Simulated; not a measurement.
## H8N4Si, SMILES N[Si](N)(N)N: a single point in a Gaussian basis, step by step

With the Python package of the program (0.2.0).

Contents of `h8n4si.xyz`:
```text
13

N    -0.95210    1.20440   -0.26550
Si   -0.01140   -0.00910   -0.00420
N    -0.86320   -1.19280    0.72350
N     0.65200   -0.54260   -1.41940
N     1.22430    0.46640    0.92460
H    -1.08220    1.79300    0.58500
H    -0.51270    1.88540   -0.91850
H    -1.71470   -1.22730    0.30990
H    -0.99760   -0.89410    1.73910
H    -0.19400   -0.64300   -2.04260
H     0.89420   -1.50360   -1.25020
H     1.72540   -0.34550    1.29420
H     1.85260    0.97400    0.33880
```

Interactive session:
```pycon
>>> from pathlib import Path
>>> import dft as az
>>> import numpy as np
>>> geometry = az.Crystal.molecule_from_extxyz("h8n4si.xyz")
>>> model = (
...     geometry.calculation()
...     .basis(gaussian="def2-SVP")  # atom-centred Gaussian functions
...     .functional("BLYP", dispersion="d3bj")
...     .forces()  # eV per angstrom
...     .orbitals()
... )
>>> res = model.run(threads=1, runs_dir="out")
>>> data = res.report
>>> data["published_state_doubts"]
[]
>>> type(res).__name__, type(data).__name__
('RunOutcome', 'dict')
>>> data["n_occupied"], data["n_virtual"]
([25, 25], [89, 89])
>>> for key in ("converged", "free_energy_ev", "reference_energy_ev", "n_frozen", "n_occupied", "n_virtual"):
...     print(f"{key:22s} {data[key]}")
...
converged              True
free_energy_ev         -13959.672646729803
reference_energy_ev    -13959.02519670273
n_frozen               0
n_occupied             [25, 25]
n_virtual              [89, 89]
>>> state = data["mean_field"]["state"]
>>> print(f"mean field: {state['energy']['hartree']:.7f} Ha, <S^2> = {abs(state['spin_squared']):.4f}, stability: {state.get('stability', {}).get('kind')}")
mean field: -512.9847142 Ha, <S^2> = 0.0000, stability: minimum
>>> symbols = [site.symbol for site in geometry.cartesian_sites]
>>> print("forces (eV/A)")
forces (eV/A)
>>> for symbol, f in zip(symbols, data["forces_ev_ang"]):
...     print(f"  {symbol:2s} {f[0]:9.4f} {f[1]:9.4f} {f[2]:9.4f}")
...
  N    -4.3146    7.6559   -1.7629
  Si    2.2156   -2.9380    0.0876
  N     1.6431   -2.2888    5.4157
  N    -0.6058   -0.5032   -4.1075
  N     2.8582    0.2665    3.8856
  H    -0.2839   -0.4485   -0.3839
  H    -0.4828   -0.1437   -0.0564
  H    -4.0826   -0.5595   -1.5246
  H    -0.1575   -0.7970   -1.1397
  H     0.8801    0.0104   -0.2082
  H     0.6695   -1.0900   -0.0830
  H     0.5062    0.0694    0.3079
  H     1.1546    0.7664   -0.4304
>>> charges = data["charge_distribution"]
>>> dipole = np.array(charges["dipole_moment_e_ang"]) * 4.803205
>>> print("dipole (D): {:.3f} {:.3f} {:.3f}, length {:.3f}".format(*dipole, np.linalg.norm(dipole)))
dipole (D): -0.381 0.360 0.224, length 0.570
>>> print("atom  Mulliken   Lowdin")
atom  Mulliken   Lowdin
>>> for symbol, m, l in zip(symbols, charges["mulliken_charges_e"], charges["lowdin_charges_e"]):
...     print(f"{symbol:4s} {m:9.3f} {l:8.3f}")
...
N       -0.141    0.135
Si       0.009   -0.492
N       -0.161    0.130
N       -0.173    0.094
N       -0.167    0.124
H        0.094    0.021
H        0.083    0.019
H        0.064   -0.058
H        0.090    0.036
H        0.070    0.018
H        0.075   -0.015
H        0.078    0.005
H        0.079   -0.017
>>> lines = Path(data["orbitals_path"]).read_text().splitlines()
>>> field_of = lambda key: [line.split("=")[1].strip() for line in lines if line.startswith(key)]
>>> orbitals = [(27.211386 * float(e), s, float(n)) for e, s, n in zip(field_of("Ene="), field_of("Spin="), field_of("Occup="))]
>>> homo = max(e for e, _, n in orbitals if n > 0.5)
>>> lumo = min(e for e, _, n in orbitals if n < 0.5)
>>> print(f"HOMO {homo:.3f} eV, LUMO {lumo:.3f} eV, gap {lumo - homo:.3f} eV")
HOMO -5.018 eV, LUMO 0.360 eV, gap 5.378 eV
```

Reading the output:
- Total energies depend on the basis set; only differences at equal settings carry meaning.
- The geometry is a force-field or estimated start, not a minimum of this method, and the basis set is short of its limit.
- The Löwdin charges here are taken after orthogonalising the functions within each atom; they differ from plain Löwdin charges, and their signs can be unphysical.
- Total less reference energy is the dispersion correction.
- Levels such as HOMO and LUMO are orbital energies: with these approximate functionals they aren't the ionisation energy and electron affinity, and their gap isn't the fundamental gap.
- It ran for 5 s on 1 thread of Arm Neoverse V1 (shared host), peak memory 0.21 GiB.
